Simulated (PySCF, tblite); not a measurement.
**C2H7FGeO2SSi, an adsorbate on a surface model (Si site with back bonds O[GeH3], O, F): infrared bands, interaction energy, NMR shifts and core binding energies**

What infrared bands, interaction energy, NMR shifts and core binding energies should one expect for `O[Si](F)(S)[O][GeH3]` with `C#C`?

Computed with tblite 0.8.0 and PySCF 2.14.0; each step states its level. No surroundings beyond the atoms listed, unless a continuum is named. Atoms count from 0, parts from 1.

## (1) The system as given

15 atoms, charge 0, multiplicity 1; geometry: rigid parts in contact. Parts: 1 = atoms 0–10, `O[Si](F)(S)[O][GeH3]`, charge 0; 2 = atoms 11–14, `C#C`, charge 0.

## (2) Docking the parts with GFN2-xTB

The job: settings as JSON, then the geometry in Å.

```
{"job": {"kind": "dock", "xc": "GFN2-xTB", "basis": "xTB"}, "charge": 0, "multiplicity": 1, "parts": [{"atoms": "0-10", "charge": 0, "multiplicity": 1}, {"atoms": "11-14", "charge": 0, "multiplicity": 1}]}
Si    -0.647363    -0.728079    -0.199600
O      0.887689    -0.311986    -0.046446
Ge     1.464249     1.363188     0.019831
O     -1.515424     0.623843    -0.061122
F     -0.853478    -1.317531    -1.680200
S     -1.253392    -2.209933     1.193251
H      1.038569     2.012858    -1.256474
H      2.936296     1.137339     0.135114
H      0.846178     1.982918     1.230342
H     -2.469557     0.596301    -0.087263
H     -0.433766    -3.148918     0.752569
C     -3.016425     3.678803    -2.108633
C     -2.270645     2.750687    -2.022717
H     -3.672274     4.494918    -2.184329
H     -1.614874     1.934630    -1.946800
```

Method: GFN2-xTB search for minima from random contacts, gas phase.

Command:

```console
OMP_NUM_THREADS=1 python cluster_run.py task.json out
```

The driver reads the jobs from task.json and runs them one after another.

Standard output:

```text
step      E/eV     max force
  0    -754.50886    0.159
  1    -754.50962    0.119
  2    -754.51113    0.108
  3    -754.51207    0.150
  4    -754.51236    0.408
  5    -754.51362    0.080
  6    -754.51414    0.099
  7    -754.51496    0.120
  8    -754.51585    0.110
  9    -754.51738    0.138
 10    -754.51891    0.113
 11    -754.51997    0.084
 12    -754.52055    0.066
 13    -754.52114    0.082
 14    -754.52196    0.094
 15    -754.52287    0.094
 16    -754.52355    0.058
 17    -754.52397    0.056
 18    -754.52432    0.064
 19    -754.52469    0.055
 20    -754.52505    0.052
 21    -754.52537    0.055
 22    -754.52569    0.059
 23    -754.52609    0.053
 24    -754.52651    0.057
 25    -754.52680    0.043
 26    -754.52696    0.032
 27    -754.52705    0.027
 28    -754.52714    0.037
 29    -754.52723    0.035
 30    -754.52731    0.028
 31    -754.52736    0.029
 32    -754.52741    0.023
 33    -754.52746    0.022
 34    -754.52752    0.025
 35    -754.52758    0.027
 36    -754.52763    0.019
 37    -754.52767    0.017
 38    -754.52771    0.017
 39    -754.52776    0.029
 40    -754.52786    0.043
 41    -754.52800    0.049
 42    -754.52816    0.037
 43    -754.52827    0.026
 44    -754.52836    0.026
 45    -754.52847    0.040
 46    -754.52868    0.063
 47    -754.52912    0.091
 48    -754.52991    0.111
 49    -754.53097    0.105
 50    -754.53190    0.059
 51    -754.53246    0.066
 52    -754.53294    0.080
 53    -754.53379    0.097
 54    -754.53490    0.133
 55    -754.53695    0.105
 56    -754.53846    0.083
 57    -754.53870    0.159
 58    -754.53960    0.084
 59    -754.54017    0.070
 60    -754.54246    0.135
 61    -754.54399    0.097
 62    -754.54676    0.195
 63    -754.54804    0.266
 64    -754.54936    0.089
 65    -754.55042    0.106
 66    -754.55149    0.259
 67    -754.55274    0.082
 68    -754.55401    0.106
 69    -754.55591    0.161
 70    -754.55669    0.117
 71    -754.55768    0.194
 72    -754.55829    0.060
 73    -754.55881    0.055
 74    -754.55928    0.054
 75    -754.55975    0.056
 76    -754.56026    0.060
 77    -754.56098    0.111
 78    -754.56160    0.138
 79    -754.56233    0.135
 80    -754.56281    0.078
 81    -754.56312    0.035
 82    -754.56334    0.041
 83    -754.56355    0.044
 84    -754.56375    0.038
 85    -754.56393    0.038
 86    -754.56414    0.061
 87    -754.56437    0.054
 88    -754.56460    0.043
 89    -754.56473    0.033
 90    -754.56487    0.036
 91    -754.56501    0.047
 92    -754.56518    0.055
 93    -754.56539    0.069
 94    -754.56571    0.072
 95    -754.56617    0.064
 96    -754.56681    0.080
 97    -754.56755    0.080
 98    -754.56822    0.060
 99    -754.56875    0.049
100    -754.56922    0.047
101    -754.56967    0.063
102    -754.57013    0.071
103    -754.57063    0.063
104    -754.57108    0.086
105    -754.57139    0.094
106    -754.57165    0.069
107    -754.57190    0.051
108    -754.57221    0.052
109    -754.57249    0.050
110    -754.57275    0.036
111    -754.57296    0.032
112    -754.57320    0.042
113    -754.57347    0.052
114    -754.57370    0.042
115    -754.57382    0.027
116    -754.57387    0.018
117    -754.57390    0.025
118    -754.57394    0.017
119    -754.57402    0.035
120    -754.57408    0.022
121    -754.57416    0.026
122    -754.57428    0.032
123    -754.57446    0.035
124    -754.57466    0.048
125    -754.57490    0.053
126    -754.57516    0.051
127    -754.57555    0.090
128    -754.57599    0.071
129    -754.57657    0.146
130    -754.57713    0.076
131    -754.57761    0.078
132    -754.57798    0.107
133    -754.57828    0.050
134    -754.57851    0.035
135    -754.57865    0.033
136    -754.57883    0.036
137    -754.57894    0.030
138    -754.57908    0.035
139    -754.57926    0.043
140    -754.57952    0.064
141    -754.57986    0.075
142    -754.58029    0.068
143    -754.58076    0.051
144    -754.58095    0.221
145    -754.58166    0.122
146    -754.58236    0.085
147    -754.58408    0.173
148    -754.58536    0.150
149    -754.58672    0.134
150    -754.58848    0.157
151    -754.58464    0.655
152    -754.59104    0.126
153    -754.59166    0.128
154    -754.59260    0.079
155    -754.59284    0.142
156    -754.59403    0.054
157    -754.59439    0.069
158    -754.59514    0.056
159    -754.59557    0.072
160    -754.59616    0.075
161    -754.59648    0.096
162    -754.59683    0.077
163    -754.59706    0.091
164    -754.59726    0.072
165    -754.59743    0.034
166    -754.59758    0.041
167    -754.59775    0.048
168    -754.59786    0.034
169    -754.59797    0.028
170    -754.59813    0.038
171    -754.59835    0.046
172    -754.59866    0.045
173    -754.59905    0.043
174    -754.59945    0.044
175    -754.59976    0.046
176    -754.59993    0.132
177    -754.60026    0.039
178    -754.60050    0.029
179    -754.60075    0.023
180    -754.60091    0.067
181    -754.60101    0.033
182    -754.60112    0.024
183    -754.60119    0.019
184    -754.60123    0.021
185    -754.60126    0.019
186    -754.60128    0.019
187    -754.60131    0.014

distinct minima (kcal/mol above the lowest): 0.00 0.67 0.89 1.93
binding energy -3.707 kcal/mol
```

The steps of the relaxation:

```
step  energy from step 0 (eV)  largest force (eV/Å)
   0                   0.0000                0.1595
   7                  -0.0061                0.1206
  14                  -0.0131                0.0935
  21                  -0.0165                0.0548
  28                  -0.0183                0.0369
  35                  -0.0187                0.0276
  42                  -0.0193                0.0373
  49                  -0.0221                0.1055
  56                  -0.0296                0.0821
  63                  -0.0392                0.2669
  70                  -0.0478                0.1165
  77                  -0.0521                0.1109
  84                  -0.0549                0.0381
  91                  -0.0562                0.0467
  98                  -0.0594                0.0600
 105                  -0.0625                0.0933
 112                  -0.0643                0.0414
 119                  -0.0652                0.0353
 126                  -0.0663                0.0513
 133                  -0.0694                0.0502
 140                  -0.0707                0.0644
 147                  -0.0752                0.1732
 154                  -0.0837                0.0795
 161                  -0.0876                0.0964
 168                  -0.0890                0.0347
 175                  -0.0909                0.0459
 182                  -0.0923                0.0234
 187                  -0.0924                0.0142
```

Close pairs (by a distance rule), those that changed most:

```
   bond  before (Å)  after (Å)  change (Å)
 Si0–O1       1.598      1.592      -0.005
C12–H14       1.050      1.054      +0.004
 O1–Ge2       1.773      1.770      -0.003
 Ge2–H7       1.494      1.497      +0.003
 Si0–F4       1.607      1.609      +0.002
 Si0–S5       2.122      2.124      +0.002
 Si0–O3       1.613      1.611      -0.001
C11–C12       1.194      1.195      +0.001
```

Contacts between the parts in the structure taken on (a selection, picked against the atoms' radii; other short pairs can be missing):

```
   atoms  distance (Å)  kind (by distance and angle)  angle (°)
H14···O3          2.33            weak hydrogen bond        162
```

Minima and a leading contact of each: 0.00 kcal/mol, H14···O3 2.33 Å (weak hydrogen bond); 0.67 kcal/mol, Ge2···C11 3.48 Å (inside the van der Waals sum); 0.89 kcal/mol, H10···C12 2.50 Å (inside the van der Waals sum); 1.94 kcal/mol, H13···S5 2.75 Å (weak hydrogen bond).

## (3) Infrared spectrum: GFN2-xTB

The job: settings as JSON, then the geometry in Å.

```
{"job": {"kind": "ir", "xc": "GFN2-xTB", "basis": "xTB"}, "charge": 0, "multiplicity": 1, "parts": [{"atoms": "0-10", "charge": 0, "multiplicity": 1}, {"atoms": "11-14", "charge": 0, "multiplicity": 1}]}
Si    -0.875103    -0.833400    -0.087491
O      0.506747    -0.043444    -0.134011
Ge     1.069094     1.613648    -0.399309
O     -2.051304     0.131557     0.443283
F     -1.249219    -1.269706    -1.590449
S     -0.712878    -2.587071     1.099198
H      0.727482     1.952561    -1.812839
H      2.530955     1.433061    -0.134965
H      0.375031     2.459937     0.618917
H     -2.916039    -0.223425     0.636295
H      0.273035    -3.129150     0.406287
C     -2.109476     3.758472    -2.250334
C     -1.999272     2.924533    -1.401767
H     -2.200428     4.491334    -2.996899
H     -1.942843     2.180131    -0.658394
```

Level: GFN2-xTB harmonic vibrations, gas phase.

Standard output:

```text
mode    cm-1     km/mol
  1      -6.5      0.03
  2      24.9      0.25
  3      32.8      1.41
  4      47.2      0.41
  5      64.6      1.92
  6      75.3      2.19
  7      83.2     18.80
  8     125.2      1.33
  9     149.4     40.26
 10     172.7     14.43
 11     197.3      1.39
 12     228.1     37.55
 13     271.8      4.11
 14     283.9     42.61
 15     290.7    133.97
 16     428.3    146.16
 17     508.8      0.57
 18     515.8      0.14
 19     549.6     15.22
 20     573.0     88.15
 21     611.0     82.81
 22     717.5      2.25
 23     732.8    372.54
 24     787.0    132.16
 25     797.1     51.48
 26     809.7    339.89
 27     836.0    121.28
 28     848.0    136.43
 29     854.4    104.79
 30     938.8    317.15
 31    1042.3    483.55
 32    1970.2     42.11
 33    2057.1    450.99
 34    2067.8    442.62
 35    2146.3      0.33
 36    2493.3     88.61
 37    3319.1     10.89
 38    3407.3      0.54
 39    3658.1     45.65
```

The strongest bands and the atoms that carry them:

```
cm⁻¹  km/mol                      atoms
 733   372.5  H7 36 %, H8 28 %, H6 27 %
 810   339.9          F4 45 %, Si0 32 %
 939   317.1          O3 50 %, Si0 39 %
1042   483.6          O1 56 %, Si0 35 %
2057   451.0           H8 51 %, H7 47 %
2068   442.6  H6 72 %, H7 14 %, H8 12 %
```

Strongest bands of the parts alone (cm⁻¹, km/mol): part 1: 1011 (452), 2068 (448), 2079 (414); part 2: 849 (37), 849 (37), 3352 (1). Tight-binding stretches of bonds to Ge, As and heavier atoms can be hundreds of cm⁻¹ off.

On forming the cluster at 298.15 K and 1 atm (harmonic, kcal/mol): zero-point energy +0.32, all enthalpy terms beyond the electronic energy +0.20, −TΔS +9.20. 1 imaginary mode is left out of these sums, so they are rough.

## (4) Counterpoise and decomposition: PBE0-D3(BJ)/def2-SVP

Settings changed since step 3:

```diff
@@ -1,2 +1,2 @@
-{"job": {"kind": "ir", "xc": "GFN2-xTB", "basis": "xTB"}, "charge": 0, "multiplicity": 1, "parts": [{"atoms": "0-10", "charge": 0, "multiplicity": 1}, {"atoms": "11-14", "charge": 0, "multiplicity": 1}]}
+{"job": {"kind": "inter", "xc": "PBE0", "basis": "def2-SVP", "disp": "d3bj", "pairs": false}, "charge": 0, "multiplicity": 1, "parts": [{"atoms": "0-10", "charge": 0, "multiplicity": 1}, {"atoms": "11-14", "charge": 0, "multiplicity": 1}]}
 Si    -0.875103    -0.833400    -0.087491
```

Level: PBE0-D3(BJ)/def2-SVP interaction energy, counterpoise and uncorrected, gas phase.

Standard output:

```text
part 1, own basis, geometry of the cluster
coarse grid: 48168 points
cycle   1  E = -3016.5130097109  dE =  1.822e-01  |g| = 1.115e+00  |ddm| = 3.445e+00
cycle   2  E = -3016.2530934286  dE =  2.599e-01  |g| = 1.627e+00  |ddm| = 1.972e+00
cycle   3  E = -3016.7259390197  dE = -4.728e-01  |g| = 1.582e-01  |ddm| = 1.269e+00
cycle   4  E = -3016.7304498646  dE = -4.511e-03  |g| = 5.596e-02  |ddm| = 1.693e-01
cycle   5  E = -3016.7309581730  dE = -5.083e-04  |g| = 1.618e-02  |ddm| = 4.543e-02
cycle   6  E = -3016.7310094421  dE = -5.127e-05  |g| = 2.516e-03  |ddm| = 1.654e-02
cycle   7  E = -3016.7310103083  dE = -8.662e-07  |g| = 6.620e-04  |ddm| = 1.896e-03
final grid: 97592 points
cycle   8  E = -3016.7310625421  dE =  1.793e-09  |g| = 7.910e-04  |ddm| = 1.435e-03
cycle   9  E = -3016.7310624489  dE =  9.326e-08  |g| = 1.086e-03  |ddm| = 1.358e-03
cycle  10  E = -3016.7310626512  dE = -2.023e-07  |g| = 8.993e-05  |ddm| = 7.656e-04
cycle  11  E = -3016.7310626526  dE = -1.474e-09  |g| = 6.916e-06  |ddm| = 8.160e-05
cycle  12  E = -3016.7310626527  dE = -9.095e-12  |g| = 1.912e-06  |ddm| = 7.442e-06
converged SCF energy = -3016.7310626527

part 2, own basis, geometry of the cluster
coarse grid: 3416 points
cycle   1  E = -77.1328198200  dE =  1.245e-01  |g| = 2.790e-01  |ddm| = 2.188e+00
cycle   2  E = -77.1408310921  dE = -8.011e-03  |g| = 2.153e-01  |ddm| = 5.920e-01
cycle   3  E = -77.1537401009  dE = -1.291e-02  |g| = 9.528e-03  |ddm| = 2.108e-01
cycle   4  E = -77.1537630373  dE = -2.294e-05  |g| = 4.676e-03  |ddm| = 1.431e-02
cycle   5  E = -77.1537645972  dE = -1.560e-06  |g| = 3.996e-03  |ddm| = 6.195e-03
cycle   6  E = -77.1537687699  dE = -4.173e-06  |g| = 2.821e-05  |ddm| = 2.929e-03
final grid: 33160 points
cycle   7  E = -77.1672534227  dE = -9.128e-06  |g| = 2.748e-03  |ddm| = 1.226e-02
cycle   8  E = -77.1672542824  dE = -8.597e-07  |g| = 2.246e-03  |ddm| = 5.175e-03
cycle   9  E = -77.1672557509  dE = -1.468e-06  |g| = 5.328e-05  |ddm| = 2.199e-03
cycle  10  E = -77.1672557511  dE = -2.548e-10  |g| = 3.583e-05  |ddm| = 7.765e-05
cycle  11  E = -77.1672557514  dE = -2.383e-10  |g| = 1.924e-05  |ddm| = 3.923e-05
converged SCF energy = -77.1672557514

part 1, own basis, relaxed alone
coarse grid: 48168 points
cycle   1  E = -3016.5136024597  dE =  2.059e-01  |g| = 1.111e+00  |ddm| = 3.446e+00
cycle   2  E = -3016.2466112213  dE =  2.670e-01  |g| = 1.634e+00  |ddm| = 2.013e+00
cycle   3  E = -3016.7254365337  dE = -4.788e-01  |g| = 1.583e-01  |ddm| = 1.303e+00
cycle   4  E = -3016.7299667782  dE = -4.530e-03  |g| = 5.744e-02  |ddm| = 1.724e-01
cycle   5  E = -3016.7305092825  dE = -5.425e-04  |g| = 1.668e-02  |ddm| = 4.749e-02
cycle   6  E = -3016.7305636577  dE = -5.438e-05  |g| = 2.564e-03  |ddm| = 1.711e-02
cycle   7  E = -3016.7305645940  dE = -9.363e-07  |g| = 6.631e-04  |ddm| = 2.052e-03
final grid: 97592 points
cycle   8  E = -3016.7305124826  dE = -1.911e-08  |g| = 8.544e-04  |ddm| = 1.793e-03
cycle   9  E = -3016.7305123673  dE =  1.153e-07  |g| = 1.189e-03  |ddm| = 1.559e-03
cycle  10  E = -3016.7305126146  dE = -2.473e-07  |g| = 9.985e-05  |ddm| = 8.820e-04
cycle  11  E = -3016.7305126165  dE = -1.859e-09  |g| = 1.006e-05  |ddm| = 9.218e-05
cycle  12  E = -3016.7305126165  dE = -2.183e-11  |g| = 5.367e-06  |ddm| = 1.190e-05
converged SCF energy = -3016.7305126165

part 2, own basis, relaxed alone
coarse grid: 3416 points
cycle   1  E = -77.1322817837  dE =  1.282e-01  |g| = 2.797e-01  |ddm| = 2.195e+00
cycle   2  E = -77.1403433828  dE = -8.062e-03  |g| = 2.158e-01  |ddm| = 5.941e-01
cycle   3  E = -77.1532967015  dE = -1.295e-02  |g| = 9.137e-03  |ddm| = 2.110e-01
cycle   4  E = -77.1533229204  dE = -2.622e-05  |g| = 1.274e-03  |ddm| = 1.349e-02
cycle   5  E = -77.1533233596  dE = -4.392e-07  |g| = 2.199e-04  |ddm| = 1.940e-03
final grid: 33160 points
cycle   6  E = -77.1670844274  dE = -9.705e-06  |g| = 2.706e-03  |ddm| = 1.226e-02
cycle   7  E = -77.1670850210  dE = -5.937e-07  |g| = 2.407e-03  |ddm| = 5.095e-03
cycle   8  E = -77.1670865351  dE = -1.514e-06  |g| = 7.322e-04  |ddm| = 2.407e-03
cycle   9  E = -77.1670866724  dE = -1.373e-07  |g| = 1.146e-04  |ddm| = 6.084e-04
cycle  10  E = -77.1670866758  dE = -3.374e-09  |g| = 4.283e-06  |ddm| = 9.055e-05
cycle  11  E = -77.1670866758  dE = -3.610e-12  |g| = 2.400e-07  |ddm| = 3.636e-06
converged SCF energy = -77.1670866758

cluster
final grid: 130752 points
cycle   1  E = -3093.9015637530  dE = -4.945e-03  |g| = 1.402e-02  |ddm| = 5.245e-01
cycle   2  E = -3093.9016258516  dE = -6.210e-05  |g| = 8.599e-03  |ddm| = 4.919e-02
cycle   3  E = -3093.9016398950  dE = -1.404e-05  |g| = 4.099e-03  |ddm| = 1.216e-02
cycle   4  E = -3093.9016427458  dE = -2.851e-06  |g| = 1.709e-03  |ddm| = 4.118e-03
cycle   5  E = -3093.9016433377  dE = -5.919e-07  |g| = 8.125e-04  |ddm| = 1.932e-03
cycle   6  E = -3093.9016434932  dE = -1.555e-07  |g| = 1.265e-04  |ddm| = 7.151e-04
cycle   7  E = -3093.9016434966  dE = -3.486e-09  |g| = 3.804e-05  |ddm| = 1.341e-04
cycle   8  E = -3093.9016434969  dE = -2.501e-10  |g| = 1.233e-05  |ddm| = 3.530e-05
converged SCF energy = -3093.9016434969

part 1 in the basis of the cluster
final grid: 130752 points
cycle   1  E = -3016.7330576841  dE = -1.997e-03  |g| = 8.290e-03  |ddm| = 3.826e-01
cycle   2  E = -3016.7330653522  dE = -7.668e-06  |g| = 9.316e-03  |ddm| = 2.680e-02
cycle   3  E = -3016.7330811765  dE = -1.582e-05  |g| = 1.596e-03  |ddm| = 8.273e-03
cycle   4  E = -3016.7330816469  dE = -4.704e-07  |g| = 4.857e-04  |ddm| = 2.050e-03
cycle   5  E = -3016.7330816918  dE = -4.493e-08  |g| = 1.339e-04  |ddm| = 5.126e-04
cycle   6  E = -3016.7330816949  dE = -3.079e-09  |g| = 2.860e-05  |ddm| = 1.210e-04
cycle   7  E = -3016.7330816951  dE = -1.746e-10  |g| = 1.157e-05  |ddm| = 3.381e-05
converged SCF energy = -3016.7330816951

part 2 in the basis of the cluster
final grid: 130752 points
cycle   1  E = -77.1678195503  dE = -5.643e-04  |g| = 3.086e-03  |ddm| = 1.571e-01
cycle   2  E = -77.1678243939  dE = -4.844e-06  |g| = 1.733e-03  |ddm| = 1.028e-02
cycle   3  E = -77.1678250588  dE = -6.650e-07  |g| = 9.561e-04  |ddm| = 2.386e-03
cycle   4  E = -77.1678252116  dE = -1.528e-07  |g| = 5.975e-04  |ddm| = 1.096e-03
cycle   5  E = -77.1678253065  dE = -9.485e-08  |g| = 2.665e-05  |ddm| = 4.669e-04
cycle   6  E = -77.1678253067  dE = -1.983e-10  |g| = 2.036e-06  |ddm| = 2.569e-05
converged SCF energy = -77.1678253067

Interaction energy (kcal/mol)
  counterpoise       -2.327
  uncorrected        -3.953
  dispersion part    -1.865
  deformation        -0.245
  binding            -2.572

Decomposition of the uncorrected value (kcal/mol)
  electrostatic      -3.044
  Pauli               4.109
  orbital            -3.153
  dispersion         -1.865

Charge of each part in the cluster: 0.004 -0.004
```

It took 30 s on 1 thread of Intel Xeon 6975P-C, shared host; peak memory 0.64 GiB.

Contacts at this geometry (a selection, picked against the atoms' radii; other short pairs can be missing):

```
   atoms  distance (Å)  kind (by distance and angle)  angle (°)
H14···O3          2.33            weak hydrogen bond        162
```

The decomposition goes in steps from the parts' own densities: electrostatics between them unchanged, then the rise on making their orbitals orthogonal (called Pauli here; it holds the exchange-correlation between the parts too, so it can be small or negative at long range), then orbital relaxation, then the dispersion term. Charges of the parts share the cluster's density out in proportion to the parts' own densities.

The SCF energies in the log hold no dispersion term; the tabulated energies do.

The parts:

```
part                SMILES  deformation (kcal/mol)  HOMO alone (eV)  charge in the cluster (e)
   1  O[Si](F)(S)[O][GeH3]                   -0.14            -7.55                      0.004
   2                   C#C                   -0.11            -8.36                     -0.004
```

A deformation below zero shows that the part was relaxed at another level.

[end of part 1 of 4]
